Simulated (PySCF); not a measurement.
# C3HF5S: runs on many settings, sound and unsound

Which settings matter for C3HF5S (`FC(F)C(=S)C(F)(F)F`), and how do bad ones show?

Computed with PySCF 2.14.0, with density-fitted response routines of our own, on a single molecule, in the gas phase or a continuum. Atoms count from 0, in the outputs and in this text.

## (1) The molecule as given

10 atoms, charge 0, multiplicity 1; geometry from: GFN2-xTB.

Bonds of the start (Å): F0–C1 1.35, C1–F2 1.35, C1–C3 1.52, C3–S4 1.61, C3–C5 1.52, C5–F6 1.33, C5–F7 1.33, C5–F8 1.34, C1–H9 1.10.

## (2) NMR shieldings: PBE0/pcSseg-1

What the job is given:

```
{"job": {"kind": "nmr", "xc": "PBE0", "basis": "pcSseg-1"}, "charge": 0, "multiplicity": 1}
F     -1.241982     0.634925     1.298598
C     -1.251313     0.417818    -0.029759
F     -1.152842     1.626296    -0.628010
C     -0.093588    -0.464500    -0.452649
S     -0.249688    -1.609503    -1.568000
C      1.232843    -0.199607     0.243699
F      2.258164    -0.708172    -0.440360
F      1.470297     1.101237     0.406938
F      1.254773    -0.766105     1.458595
H     -2.217782    -0.027734    -0.311579
```

Level: GIAO PBE0/pcSseg-1 NMR shielding, non-relativistic, gas phase.

Command:

```sh
$ OMP_NUM_THREADS=1 python probes_run.py task.json out
```

The driver reads the jobs from task.json and runs them one after another.

Log:

```text
coarse grid: 10936 points
cycle   1  E = -1011.1841275543  dE =  1.603e+00  |g| = 1.126e+00  |ddm| = 3.084e+00
cycle   2  E = -1010.7624377018  dE =  4.217e-01  |g| = 1.936e+00  |ddm| = 1.915e+00
cycle   3  E = -1011.3877098396  dE = -6.253e-01  |g| = 2.496e-01  |ddm| = 1.496e+00
cycle   4  E = -1011.4009910568  dE = -1.328e-02  |g| = 1.097e-01  |ddm| = 3.532e-01
cycle   5  E = -1011.4041555539  dE = -3.164e-03  |g| = 1.517e-02  |ddm| = 1.296e-01
cycle   6  E = -1011.4041953706  dE = -3.982e-05  |g| = 3.237e-03  |ddm| = 1.503e-02
cycle   7  E = -1011.4041975365  dE = -2.166e-06  |g| = 8.248e-04  |ddm| = 3.564e-03
final grid: 108768 points
cycle   8  E = -1011.4915155735  dE = -4.032e-05  |g| = 9.636e-03  |ddm| = 2.337e-02
cycle   9  E = -1011.4914445247  dE =  7.105e-05  |g| = 1.957e-02  |ddm| = 2.606e-02
cycle  10  E = -1011.4915363038  dE = -9.178e-05  |g| = 1.706e-03  |ddm| = 1.946e-02
cycle  11  E = -1011.4915369228  dE = -6.189e-07  |g| = 3.830e-04  |ddm| = 1.697e-03
cycle  12  E = -1011.4915369492  dE = -2.644e-08  |g| = 1.221e-04  |ddm| = 3.571e-04
cycle  13  E = -1011.4915369518  dE = -2.549e-09  |g| = 2.650e-05  |ddm| = 1.150e-04
cycle  14  E = -1011.4915369519  dE = -1.323e-10  |g| = 7.692e-06  |ddm| = 2.873e-05
converged SCF energy = -1011.4915369519

GIAO shielding tensors (ppm)
atom      isotropic    diamagn.    paramagn.     s11        s22        s33       span
  0 F      311.508     472.812    -161.305    230.331    335.318    368.874    138.544
  1 C       68.121     233.077    -164.956     52.978     61.219     90.165     37.187
  2 F      289.100     471.578    -182.477    198.228    309.795    359.278    161.050
  3 C      -61.220     265.420    -326.640   -230.732    -70.305    117.377    348.110
  4 S     -837.186    1055.339   -1892.525  -2791.742   -486.779    766.962   3558.703
  5 C       63.250     237.937    -174.687     43.013     56.099     90.638     47.625
  6 F      247.632     470.103    -222.472    184.214    235.592    323.090    138.876
  7 F      263.570     473.382    -209.812    187.275    253.251    350.184    162.909
  8 F      235.059     472.403    -237.345    154.058    225.998    325.120    171.062
  9 H       25.203      26.844      -1.641     22.339     24.228     29.043      6.704
```

Run time: 54 s. Hardware: 1 thread, shared host.

Shifts follow as δ = σ(reference) − σ, with reference shieldings (ppm) from runs at the same level and on the same kind of geometry: 1H TMS 31.72, 13C TMS 186.9, 19F CFCl3 170.9, 33S CS2 504. The references are single molecules in the gas phase. Atoms listed in one row are averaged.

| atoms | environment | σ (ppm) | δ (ppm) | δ scaled to CDCl3 |
| --- | --- | --- | --- | --- |
| C3 | thiocarbonyl carbon | -61.2 | 248.1 | 235.9 |
| C5 | CF3 carbon | 63.2 | 123.7 | 118.8 |
| C1 | sp3 CH bonded to 2 F | 68.1 | 118.8 | 114.0 |
| H9 | hydrogen on an sp3 CH bonded to 2 F | 25.20 | 6.51 | 6.25 |
| F6, F7, F8 | fluorine of a CF3 group | 248.8 | -77.8 | – |
| F0, F2 | fluorine of a CF2 group | 300.3 | -129.4 | – |
| S4 | thione sulfur | -837 | 1341 | – |

The scaled column applies a straight-line fit of computed shieldings to shifts measured in CDCl3, with any fitted terms for Cl, Br or S neighbours, and one for carbons that bear F (root-mean-square error 0.16 ppm for H, 1.9 ppm for C).

Charges from the same density, by scheme (e):

| atoms | Mulliken | IAO | Hirshfeld | ESP fit |
| --- | --- | --- | --- | --- |
| F0, F2 | -0.28 | -0.28 | -0.09 | -0.20 |
| C1 | 0.64 | 0.44 | 0.14 | 0.44 |
| C3 | -0.53 | -0.15 | -0.01 | -0.19 |
| S4 | 0.16 | 0.12 | 0.02 | 0.01 |
| C5 | 0.92 | 0.80 | 0.25 | 0.77 |
| F6, F7, F8 | -0.25 | -0.26 | -0.09 | -0.22 |

Mayer bond orders: F0–C1 0.98, C1–F2 0.98, C1–C3 0.90, C3–S4 2.01, C3–C5 0.86, C5–F6 1.04, C5–F7 1.03, C5–F8 1.01.

## (3) Excited states and response: PBE0/def2-SVPD

The job, as its differences from that of step 2:

```diff
@@ -1,2 +1,2 @@
-{"job": {"kind": "nmr", "xc": "PBE0", "basis": "pcSseg-1"}, "charge": 0, "multiplicity": 1}
+{"job": {"kind": "uv", "xc": "PBE0", "basis": "def2-SVPD", "nstates": 6, "ntriplets": 2}, "charge": 0, "multiplicity": 1}
 F     -1.241982     0.634925     1.298598
```

Method: TDDFT PBE0/def2-SVPD, vertical, gas phase, core orbitals frozen in the response.

Log:

```text
coarse grid: 10936 points
cycle   1  E = -1010.6895905275  dE =  1.543e+00  |g| = 1.055e+00  |ddm| = 4.607e+00
cycle   2  E = -1010.3023726111  dE =  3.872e-01  |g| = 1.808e+00  |ddm| = 2.746e+00
cycle   3  E = -1010.8783287377  dE = -5.760e-01  |g| = 2.382e-01  |ddm| = 2.043e+00
cycle   4  E = -1010.8914276699  dE = -1.310e-02  |g| = 9.747e-02  |ddm| = 4.305e-01
cycle   5  E = -1010.8939639921  dE = -2.536e-03  |g| = 1.721e-02  |ddm| = 1.475e-01
cycle   6  E = -1010.8940191883  dE = -5.520e-05  |g| = 3.268e-03  |ddm| = 2.380e-02
cycle   7  E = -1010.8940216201  dE = -2.432e-06  |g| = 9.743e-04  |ddm| = 5.301e-03
final grid: 108768 points
cycle   8  E = -1011.0100177972  dE = -2.614e-05  |g| = 1.014e-02  |ddm| = 7.570e-02
cycle   9  E = -1011.0099380746  dE =  7.972e-05  |g| = 2.044e-02  |ddm| = 3.532e-02
cycle  10  E = -1011.0100412100  dE = -1.031e-04  |g| = 1.901e-03  |ddm| = 2.594e-02
cycle  11  E = -1011.0100420229  dE = -8.129e-07  |g| = 3.253e-04  |ddm| = 2.646e-03
cycle  12  E = -1011.0100420434  dE = -2.047e-08  |g| = 1.107e-04  |ddm| = 5.203e-04
cycle  13  E = -1011.0100420460  dE = -2.623e-09  |g| = 2.555e-05  |ddm| = 1.903e-04
cycle  14  E = -1011.0100420461  dE = -1.050e-10  |g| = 8.945e-06  |ddm| = 3.735e-05
converged SCF energy = -1011.0100420461

Static polarisability (au): isotropic 60.117, principal 48.588 57.584 74.178

Singlet excitations
state   eV       nm        f      main configurations
  1   2.1612    573.7   0.00001   H->L 1.00
  2   5.3503    231.7   0.00434   H-2->L 0.88, H-1->L 0.11
  3   6.1140    202.8   0.21318   H-1->L 0.81, H-2->L 0.11
  4   6.2990    196.8   0.00494   H-3->L 0.96
  5   7.0100    176.9   0.00222   H-4->L 1.00
  6   7.1352    173.8   0.00379   H-5->L 0.94

Triplet excitations (Tamm-Dancoff, eV): 1.5586 3.1029
```

Run time: 84 s. Hardware: 1 thread, shared host.

Frontier orbitals and where they lie:

| orbital | eV | atoms |
| --- | --- | --- |
| HOMO−3 | -11.98 | S4 36 %, C3 21 %, F7 14 % |
| HOMO−2 | -10.93 | F2 25 %, F0 20 %, C1 17 % |
| HOMO−1 | -10.36 | S4 44 %, C3 35 % |
| HOMO | -8.06 | S4 73 %, C3 13 % |
| LUMO | -4.04 | S4 47 %, C3 38 % |
| LUMO+1 | 0.42 | S4 36 %, C1 17 %, H9 15 % |
| LUMO+2 | 0.69 | S4 78 %, C3 7 % |

With each of the 6 states as a Gaussian band of 0.4 eV half-width at 1/e, the curve within the window shown has maxima at 203 nm (ε 8,800) L/(mol cm). Beyond the last state computed it falls off for lack of states. The curve at chosen wavelengths:

nm, ε (L/mol/cm) and a bar:
```
      167        117 #
      192       4174 ##############################
      217       3372 ########################
      242        149 #
      267          8 
      292          0 
      317          0 
      343          0 
      368          0 
      393          0 
      418          0 
      443          0 
      468          0 
      493          0 
      518          0 
      543          0 
      568          0 
      593          0 
      618          0 
      644          0 
      669          0 
      694          0 
      719          0 
      744          0 
      769          0 
      794          0
```

Ground-state properties from the same run:

| property | computed |
| --- | --- |
| dipole moment (D) | 2.13 |
| polarisability (Å³) | 8.91 |
| HOMO–LUMO gap (eV) | 4.01 |
| −ε(HOMO) (eV) | 8.06 |

## (4) Shielding tensors: mPW1PW91/6-311+G(2d,p) in dichloromethane

The job, as its differences from that of step 3:

```diff
@@ -1,2 +1,2 @@
-{"job": {"kind": "uv", "xc": "PBE0", "basis": "def2-SVPD", "nstates": 6, "ntriplets": 2}, "charge": 0, "multiplicity": 1}
+{"job": {"kind": "nmr", "xc": "mPW1PW91", "basis": "6-311+G(2d,p)", "solvent": "dichloromethane", "pop": true, "scf": {"level_shift": 0.1, "aux": "def2-universal-jkfit"}}, "charge": 0, "multiplicity": 1}
 F     -1.241982     0.634925     1.298598
```

Method: GIAO mPW1PW91/6-311+G(2d,p) NMR shielding, non-relativistic, IEF-PCM dichloromethane.

Log:

```text
final grid: 108768 points
cycle   1  E = -1012.0911095264  dE =  1.684e+00  |g| = 1.259e+00  |ddm| = 3.559e+00
cycle   2  E = -1011.8221251829  dE =  2.690e-01  |g| = 1.852e+00  |ddm| = 1.849e+00
cycle   3  E = -1012.3720389933  dE = -5.499e-01  |g| = 2.023e-01  |ddm| = 9.310e-01
cycle   4  E = -1012.3796148527  dE = -7.576e-03  |g| = 3.946e-02  |ddm| = 2.299e-01
cycle   5  E = -1012.3799364118  dE = -3.216e-04  |g| = 1.029e-02  |ddm| = 1.050e-01
cycle   6  E = -1012.3799564061  dE = -1.999e-05  |g| = 4.489e-03  |ddm| = 3.735e-02
cycle   7  E = -1012.3799591371  dE = -2.731e-06  |g| = 1.213e-03  |ddm| = 1.190e-02
cycle   8  E = -1012.3799593572  dE = -2.201e-07  |g| = 5.167e-04  |ddm| = 5.906e-03
cycle   9  E = -1012.3799594216  dE = -6.443e-08  |g| = 8.809e-05  |ddm| = 2.215e-03
cycle  10  E = -1012.3799594254  dE = -3.796e-09  |g| = 2.691e-05  |ddm| = 6.857e-04
cycle  11  E = -1012.3799594263  dE = -9.616e-10  |g| = 1.451e-05  |ddm| = 2.503e-04
level shift removed, Fock matrix diagonalised once more
converged SCF energy = -1012.3799594263

GIAO shielding tensors (ppm)
atom      isotropic    diamagn.    paramagn.     s11        s22        s33       span
  0 F      317.781     461.302    -143.521    233.560    340.382    379.401    145.841
  1 C       71.731     240.606    -168.875     56.532     65.431     93.231     36.699
  2 F      296.822     458.888    -162.067    200.167    326.134    364.163    163.996
  3 C      -50.814     239.445    -290.259   -220.478    -50.177    118.213    338.691
  4 S     -842.099    1051.666   -1893.765  -2787.326   -485.363    746.392   3533.718
  5 C       65.982     248.941    -182.959     46.274     58.309     93.363     47.089
  6 F      246.050     459.726    -213.676    180.718    240.600    316.832    136.114
  7 F      264.265     464.035    -199.770    185.713    257.409    349.673    163.960
  8 F      236.499     460.094    -223.594    155.637    224.499    329.363    173.726
  9 H       25.015      26.987      -1.972     22.323     24.145     28.577      6.255
```

Run time: 1.9 min. Hardware: 1 thread, shared host.

Key values: σ C3 -50.8, C5 66.0, C1 71.7, F6 248.9, H9 25.02 ppm (means over like atoms).

## (5) NMR shieldings: PBE0/aug-pcSseg-1

The job, as its differences from that of step 4:

```diff
@@ -1,2 +1,2 @@
-{"job": {"kind": "nmr", "xc": "mPW1PW91", "basis": "6-311+G(2d,p)", "solvent": "dichloromethane", "pop": true, "scf": {"level_shift": 0.1, "aux": "def2-universal-jkfit"}}, "charge": 0, "multiplicity": 1}
+{"job": {"kind": "nmr", "xc": "PBE0", "basis": "aug-pcSseg-1", "pop": true}, "charge": 0, "multiplicity": 1}
 F     -1.241982     0.634925     1.298598
```

Level: GIAO PBE0/aug-pcSseg-1 NMR shielding, non-relativistic, gas phase.

Log:

```text
coarse grid: 10936 points
cycle   1  E = -1011.2293874462  dE =  1.602e+00  |g| = 1.097e+00  |ddm| = 4.506e+00
cycle   2  E = -1010.8186827709  dE =  4.107e-01  |g| = 1.907e+00  |ddm| = 2.815e+00
cycle   3  E = -1011.4223418756  dE = -6.037e-01  |g| = 2.425e-01  |ddm| = 2.192e+00
cycle   4  E = -1011.4348340183  dE = -1.249e-02  |g| = 1.061e-01  |ddm| = 4.627e-01
cycle   5  E = -1011.4377776591  dE = -2.944e-03  |g| = 1.725e-02  |ddm| = 1.765e-01
cycle   6  E = -1011.4378326330  dE = -5.497e-05  |g| = 3.239e-03  |ddm| = 2.273e-02
cycle   7  E = -1011.4378346228  dE = -1.990e-06  |g| = 1.105e-03  |ddm| = 5.336e-03
final grid: 108768 points
cycle   8  E = -1011.5252112811  dE = -4.551e-05  |g| = 9.755e-03  |ddm| = 9.445e-02
cycle   9  E = -1011.5251378799  dE =  7.340e-05  |g| = 1.988e-02  |ddm| = 3.904e-02
cycle  10  E = -1011.5252324739  dE = -9.459e-05  |g| = 1.775e-03  |ddm| = 2.777e-02
cycle  11  E = -1011.5252331425  dE = -6.686e-07  |g| = 4.229e-04  |ddm| = 2.371e-03
cycle  12  E = -1011.5252331738  dE = -3.129e-08  |g| = 1.409e-04  |ddm| = 5.738e-04
cycle  13  E = -1011.5252331771  dE = -3.372e-09  |g| = 3.155e-05  |ddm| = 1.910e-04
cycle  14  E = -1011.5252331773  dE = -1.833e-10  |g| = 9.259e-06  |ddm| = 4.366e-05
converged SCF energy = -1011.5252331773

GIAO shielding tensors (ppm)
atom      isotropic    diamagn.    paramagn.     s11        s22        s33       span
  0 F      309.615     485.698    -176.083    226.512    331.799    370.534    144.023
  1 C       67.733     226.512    -158.778     52.385     60.051     90.763     38.378
  2 F      286.690     478.545    -191.856    190.766    314.024    355.279    164.513
  3 C      -62.668     248.472    -311.140   -234.473    -70.195    116.662    351.135
  4 S     -834.442    1055.427   -1889.869  -2782.671   -484.499    763.843   3546.514
  5 C       62.730     223.678    -160.948     41.829     55.722     90.638     48.809
  6 F      241.274     482.942    -241.667    174.741    235.706    313.376    138.635
  7 F      258.930     483.233    -224.303    179.572    251.495    345.722    166.149
  8 F      229.828     476.311    -246.482    147.149    218.238    324.098    176.949
  9 H       25.057      17.812       7.245     22.251     24.105     28.815      6.565
```

Wall time 1.8 min (1 thread, shared host).

In short: δ C3 250.0, C5 124.6, C1 119.6, F6 -77.7, H9 6.61 ppm (means over like atoms).

## (6) Shielding tensors: r2SCAN/STO-3G

The job, as its differences from that of step 5:

```diff
@@ -1,2 +1,2 @@
-{"job": {"kind": "nmr", "xc": "PBE0", "basis": "aug-pcSseg-1", "pop": true}, "charge": 0, "multiplicity": 1}
+{"job": {"kind": "nmr", "xc": "r2SCAN", "basis": "STO-3G", "pop": false, "scf": {"max_cycle": 92}}, "charge": 0, "multiplicity": 5}
 F     -1.241982     0.634925     1.298598
```

Level: r2SCAN/STO-3G.

Log:

```text
NotImplementedError: this response code serves closed shells only; the SCF ended at -998.56314722 Eh with <S^2> = 6.0049
```

It took 52 s on 1 thread, shared host.

**What went wrong.** The input makes an open shell, and this response code serves closed shells alone. The remedy is to restore the closed-shell charge and spin, or use an unrestricted response code.

## (7) Run by run: NMR shifts

Isotropic shieldings (ppm) of some atoms, chosen among heavy atoms and hydrogens apart, means over like atoms, with basis size and wall time:

| run | C3 | C1 | H9 | F6 | F0 | S4 | functions | time |
| --- | --- | --- | --- | --- | --- | --- | --- | --- |
| PBE0/pcSseg-1 | -61.2 | 68.1 | 25.20 | 248.8 | 300.3 | -837 | 165 | 54 s |
| mPW1PW91/6-311+G(2d,p) in dichloromethane | -50.8 | 71.7 | 25.02 | 248.9 | 307.3 | -842 | 257 | 1.9 min |
| PBE0/aug-pcSseg-1 | -62.7 | 67.7 | 25.06 | 243.3 | 298.2 | -834 | 250 | 1.8 min |

## (8) What came out

| quantity | value |
| --- | --- |
| 13C shifts against TMS (PBE0/pcSseg-1) | 248.1, 123.7, 118.8 ppm |
| 1H shifts against TMS (PBE0/pcSseg-1) | 6.51 ppm |
| 19F shifts against CFCl3 (PBE0/pcSseg-1) | -77.8, -129.4 ppm |
| 33S shifts against CS2 (PBE0/pcSseg-1) | 1341 ppm |
| lowest singlet (PBE0/def2-SVPD) | 2.16 eV (574 nm), f = 0.000 |
| brightest single state of those computed | state 3, 6.11 eV, f = 0.213 |
| lowest triplet | 1.56 eV |
| range of the shielding of C3 | -62.7 to -50.8 ppm |
| property runs in this session | 5, of which 1 failed and 0 gave unsound results |

What this shows: Single values in the summary come from the first run of each kind that ended normally (PBE0/pcSseg-1; PBE0/def2-SVPD), which need not be the best level. C3 (thiocarbonyl carbon) lies farthest downfield among carbon, at 248.1 ppm; low-lying n→π* states of the double bond to the heteroatom give a large paramagnetic term (-327 ppm). At PBE0/pcSseg-1: Shielding is most anisotropic at S4 (span 3559 ppm, paramagnetic term -1893 ppm). The lowest singlet, at 2.16 eV, is HOMO→LUMO 1.00 and is dark; of the 6 states computed, the strongest absorption comes from state 3 at 6.11 eV. The lowest triplet lies 0.60 eV below the lowest singlet (triplets in Tamm-Dancoff, singlets in full TDDFT). Across the 3 runs the shielding of C3 moves most, between -62.7 (PBE0/aug-pcSseg-1) and -50.8 ppm (mPW1PW91/6-311+G(2d,p) in dichloromethane).
